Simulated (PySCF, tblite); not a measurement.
**C5H4BrF+ (doublet): geometry, infrared bands and EPR parameters**

What infrared bands and EPR parameters should C5H4BrF+ (doublet) (`F[C+]1[CH]/C(=C/Br)C1`) show?

Programs: tblite 0.8.0 and PySCF 2.14.0, with density-fitted response routines of our own. Each step states its level of theory. These are calculated values for one molecule in the gas phase, unless marked as measured. Atoms are numbered from 0 throughout.

## 1. The molecule as given

11 atoms, charge 1, multiplicity 2; geometry from: force field or distance geometry start.

Bonds of the start (Å): F0–C1 1.33, C1–C2 1.42, C2–C3 1.49, C3–C4 1.33, C4–Br5 1.85, C3–C6 1.51, C6–C1 1.48, C2–H7 1.08, C4–H8 1.08, C6–H9 1.10, C6–H10 1.09.

## 2. Geometry optimisation with GFN2-xTB

What the job is given:

```
{"job": {"kind": "relax", "xc": "GFN2-xTB", "basis": "xTB"}, "charge": 1, "multiplicity": 2}
F     -2.655100    -0.069700    -0.823400
C     -1.576800    -0.357000    -0.106600
C     -0.946200     0.620500     0.713900
C      0.401900     0.182000     0.240200
C      1.658200     0.519000     0.517500
Br     3.140000    -0.249100    -0.284800
C     -0.286700    -0.810700    -0.671700
H     -1.329300     1.374000     1.383500
H      1.899400     1.296100     1.227300
H     -0.093600    -1.875800    -0.476400
H     -0.206500    -0.626500    -1.745500
```

The run is started by

```console
$ OMP_NUM_THREADS=1 python probes_run.py task.json out
```

This one command runs all jobs of the session in turn.

Standard output:

```text
step      E/eV     max force
  0    -570.08587    3.769
  1    -570.38736    2.160
  2    -570.53063    1.395
  3    -570.63097    0.863
  4    -570.66198    0.525
  5    -570.69032    0.464
  6    -570.71466    0.462
  7    -570.73900    0.516
  8    -570.76135    0.431
  9    -570.77389    0.338
 10    -570.77947    0.243
 11    -570.78282    0.138
 12    -570.78503    0.139
 13    -570.78628    0.098
 14    -570.78733    0.093
 15    -570.78828    0.090
 16    -570.78896    0.065
 17    -570.78940    0.066
 18    -570.78981    0.072
 19    -570.79040    0.077
 20    -570.79124    0.105
 21    -570.79216    0.104
 22    -570.79290    0.076
 23    -570.79351    0.078
 24    -570.79417    0.092
 25    -570.79506    0.101
 26    -570.79631    0.089
 27    -570.79767    0.115
 28    -570.79877    0.098
 29    -570.79940    0.067
 30    -570.79978    0.063
 31    -570.80010    0.051
 32    -570.80040    0.044
 33    -570.80059    0.037
 34    -570.80073    0.035
 35    -570.80087    0.036
 36    -570.80099    0.032
 37    -570.80109    0.030
 38    -570.80119    0.028
 39    -570.80131    0.034
 40    -570.80142    0.033
 41    -570.80151    0.028
 42    -570.80156    0.022
 43    -570.80160    0.022
 44    -570.80163    0.017
 45    -570.80165    0.015
 46    -570.80167    0.014
 47    -570.80169    0.016
 48    -570.80173    0.021
 49    -570.80177    0.019
 50    -570.80180    0.016
 51    -570.80181    0.013
 52    -570.80183    0.014
 53    -570.80185    0.016
 54    -570.80186    0.010
```

Relaxation path: (not every step is listed)

```tsv
step	energy from step 0 (eV)	largest force (eV/Å)
0	0.0000	3.7689
1	-0.3015	2.1604
2	-0.4448	1.3952
3	-0.5451	0.8627
4	-0.5761	0.5252
5	-0.6045	0.4644
6	-0.6288	0.4618
7	-0.6531	0.5165
8	-0.6755	0.4311
12	-0.6992	0.1387
16	-0.7031	0.0649
20	-0.7054	0.1046
24	-0.7083	0.0924
28	-0.7129	0.0977
32	-0.7145	0.0445
36	-0.7151	0.0320
40	-0.7156	0.0333
44	-0.7158	0.0168
48	-0.7159	0.0211
49	-0.7159	0.0190
50	-0.7159	0.0155
51	-0.7159	0.0130
52	-0.7160	0.0145
53	-0.7160	0.0162
54	-0.7160	0.0099
```

Distances of close pairs at the start and the end, largest changes first:

```tsv
bond	before (Å)	after (Å)	change (Å)
C2–C3	1.495	1.427	-0.068
F0–C1	1.326	1.282	-0.044
C1–C2	1.424	1.385	-0.039
C3–C4	1.330	1.359	+0.029
C3–C6	1.514	1.534	+0.020
C1–C6	1.480	1.499	+0.020
C6–H9	1.100	1.091	-0.009
C4–H8	1.080	1.084	+0.004
```

The next job starts from the end point, and lists it.

## 3. Infrared spectrum with GFN2-xTB

What the job is given:

```
{"job": {"kind": "ir", "xc": "GFN2-xTB", "basis": "xTB"}, "charge": 1, "multiplicity": 2}
F     -2.777892    -0.405395    -0.515047
C     -1.548992    -0.171468    -0.235012
C     -0.912440     0.696704     0.635681
C      0.362952     0.212219     0.219084
C      1.643841     0.509221     0.563008
Br     3.096681    -0.340805    -0.202670
C     -0.281527    -0.771670    -0.765101
H     -1.240179     1.437401     1.341651
H      1.875949     1.263010     1.306729
H     -0.133376    -1.831339    -0.551575
H     -0.079593    -0.595209    -1.822712
```

Standard output:

```text
mode    cm-1     km/mol
  1      71.2      2.67
  2     101.5      4.05
  3     183.5      0.49
  4     295.5      0.43
  5     424.2      7.02
  6     432.5     12.07
  7     467.5      4.85
  8     626.7      6.93
  9     709.1     10.69
 10     739.2      1.11
 11     812.7     46.36
 12     829.3      8.37
 13     936.7      4.79
 14    1015.6      5.79
 15    1028.4     22.58
 16    1052.0     17.23
 17    1155.2     15.25
 18    1195.9      9.82
 19    1201.5      6.38
 20    1308.0      5.53
 21    1388.9     48.90
 22    1524.3    199.23
 23    1611.1    613.08
 24    2985.3     10.14
 25    3000.4     13.70
 26    3029.3     41.45
 27    3142.3     28.80
```

Which atoms move in the most intense modes:

```tsv
cm⁻¹	km/mol	atoms
813	46.4	H7 56 %, C2 26 %
1028	22.6	C6 46 %, C2 19 %
1052	17.2	H7 56 %, C3 14 %, C1 13 %
1389	48.9	H9 45 %, H10 45 %
1524	199.2	C3 43 %, C1 21 %, C4 18 %, C2 11 %
1611	613.1	C1 48 %, C3 25 %, C2 10 %
3029	41.5	H8 92 %
3142	28.8	H7 91 %
```

## 4. EPR parameters: B3LYP/def2-TZVP-core+pcH-1

The job, as its differences from that of step 3:

```diff
@@ -1,2 +1,2 @@
-{"job": {"kind": "ir", "xc": "GFN2-xTB", "basis": "xTB"}, "charge": 1, "multiplicity": 2}
+{"job": {"kind": "epr", "basis": "pcH-1"}, "charge": 1, "multiplicity": 2}
 F     -2.777892    -0.405395    -0.515047
```

With the program's defaults for keys left out, this is: UKS B3LYP, def2-TZVP-core on Br, pcH-1 on C F H, non-relativistic, mean-field spin-orbit, GIAO.

Standard output:

```text
UKS, coarse grid
  cycle   1  E = -2866.52769289  |g| = 1.61e+00
  cycle   2  E = -2866.48282919  |g| = 7.83e-01
  cycle   3  E = -2866.53618452  |g| = 5.01e-01
  cycle   4  E = -2866.61045211  |g| = 1.21e-01
  cycle   5  E = -2866.61367501  |g| = 1.93e-02
  cycle   6  E = -2866.61378230  |g| = 1.06e-02
  cycle   7  E = -2866.61384335  |g| = 2.10e-03
  cycle   8  E = -2866.61384527  |g| = 9.29e-04
UKS, final grid
  cycle   1  E = -2866.61382681  |g| = 1.12e-03
  cycle   2  E = -2866.61382609  |g| = 1.72e-03
  cycle   3  E = -2866.61382749  |g| = 3.15e-04
  cycle   4  E = -2866.61382755  |g| = 1.02e-04
  cycle   5  E = -2866.61382756  |g| = 8.40e-05
  cycle   6  E = -2866.61382757  |g| = 1.84e-05
E = -2866.61382757 Eh   <S^2> = 0.7569 (exact 0.7500)
g shifts (ppm)      1          2          3
  rmc          -215       -215       -215
  gc            -15         41         54
  oz_so       -1514      32770      89105
  total       -1744      32596      88944
hyperfine (MHz)  atom isotope    a_iso     a_fc   dipolar eigenvalues
    0   19F      60.86      59.56   -122.19   -115.20    237.40
    1   13C      21.12      21.07    -24.05    -22.74     46.79
    2   13C      -0.20       0.46    -11.57    -10.24     21.81
    3   13C      -8.17      -7.44    -11.33     -6.25     17.58
    4   13C      30.29      26.91    -31.69    -30.33     62.03
    5  79Br      34.85       7.43   -213.84   -190.24    404.08
    6   13C      -8.06      -8.07     -0.62     -0.22      0.84
    7    1H      -9.29      -9.18     -5.07     -2.65      7.72
    8    1H     -24.67     -25.22    -13.27     -3.41     16.68
    9    1H       2.82       2.81     -3.22      0.28      2.94
   10    1H       2.80       2.79     -3.22      0.27      2.94
```

It took 2.8 min on 1 thread of Arm Neoverse V1, shared host; peak memory 1.1 GiB.

Principal g values 2.00058, 2.03492, 2.09126; g(iso) = 2.04225, against 2.00232 for a free electron.

Mean a(iso) over the nuclei that a row names, and the largest dipolar term of the row (other rows stand at the frozen geometry):

```tsv
nuclei	isotope	a(iso) (MHz)	a(iso) (G, at g = 2.0023)	largest dipolar term (MHz)
F0	19F	60.9	21.7	237.4
Br5	79Br	34.9	12.4	404.1
C4	13C	30.3	10.8	62.0
H8	1H	-24.7	-8.8	16.7
C1	13C	21.1	7.5	46.8
H7	1H	-9.3	-3.3	7.7
C3	13C	-8.2	-2.9	17.6
C6	13C	-8.1	-2.9	0.8
H9, H10	1H	2.8	1.0	-3.2
C2	13C	-0.2	-0.1	21.8
```

Mulliken spin populations:

```tsv
atom	value (e)
F0	0.04
C1	0.24
C2	0.12
C3	0.07
C4	0.34
Br5	0.22
C6	-0.02
H7	0.00
H8	-0.02
H9	0.00
H10	0.00
```

In first order the couplings over 0.8 MHz of 19F, 79Br, 1H give 96 distinct lines over 73.1 G, if the averaged nuclei exchange fast; the same motion can average rows kept apart here too.

Orbitals, density, ELF and potential are computed afterwards from the orbital file.

ELF in a plane through or near 9 of the atoms.

Ten even steps from ' ' (0.00) to '@' (1.00):
```
                                                        
                                                        
                                                        
                          ..++%%##--                    
                ..        ##@@@@@@@@--                  
            ==%%@@##      ##@@@@@@@@--                  
          ..@@@@@@@@++    ==##@@@@**..                  
            %%@@@@@@++..::**++++::++..  ..--::          
            ..##%%====##==%%@@--%%@@==--**%%**::        
    ::--==--::++::**--%%==--**--++::::##****##--        
  ..++##%%%%++**%%##++**++%%%%++%%==--**##%%##::        
  ::**%%@@====--++**....**%%++--##%%==::**%%**..        
  ..++##%%::++++++##::  ::====..==--      ::..          
    ::==**++--==%%%%==    ==**##++::                    
        ::++##%%%%##--    ....::..                      
          ..==****++..                                  
                                                        
                                                        
                                                        
                                                        
```
The map spans 11.0 Å across and 9.6 Å up, centred on the molecule. Atoms in the plane (x, y in Å): F0 (2.9, 0.0), C1 (1.6, 0.1), C2 (0.7, 1.1), C3 (-0.4, 0.2), C4 (-1.8, 0.3), Br5 (-2.9, -1.1), C6 (0.5, -1.0), H7 (0.7, 2.2), H8 (-2.3, 1.3).

On the surface of density 0.002 e/bohr³ the electrostatic potential runs from 3.41 V near F0 to 5.75 V near H8.

The spin density lies nearest to C4 26 %; Br5 23 %; C1 20 %; C2, C3 about 10 % each.

## 5. Summary of results

| quantity | value |
| --- | --- |
| strongest single infrared mode (GFN2-xTB) | 1611 cm⁻¹, 613 km/mol |
| zero-point energy (GFN2-xTB) | 44.7 kcal/mol |
| g(iso) (B3LYP) | 2.04225 |
| ⟨S²⟩ | 0.757 (exact 0.75) |
| largest a(iso) (averaged by class) | 19F on F0, 60.9 MHz |

**Reading.** Relaxing lowered the energy by 0.716 eV in 54 steps; the close pair that moved most is C2–C3, from 1.495 to 1.427 Å. All 27 modes are real, so the xTB geometry is a minimum. The strongest single mode, at 1611 cm⁻¹, moves mainly C1 and C3. GFN2-xTB is a fitted tight-binding method: band positions and strengths are rough. Its intensities can rank the bands wrongly. The largest spin populations lie on C4 (0.34 e), C1 (0.24 e). The isotropic g lies 39.9 ppt above the free-electron value. The hyperfine terms hold no scalar relativity, which the heavier nuclei need. The conformer search found further structures of the same energy, which may be mirror or relabelled copies of this one.
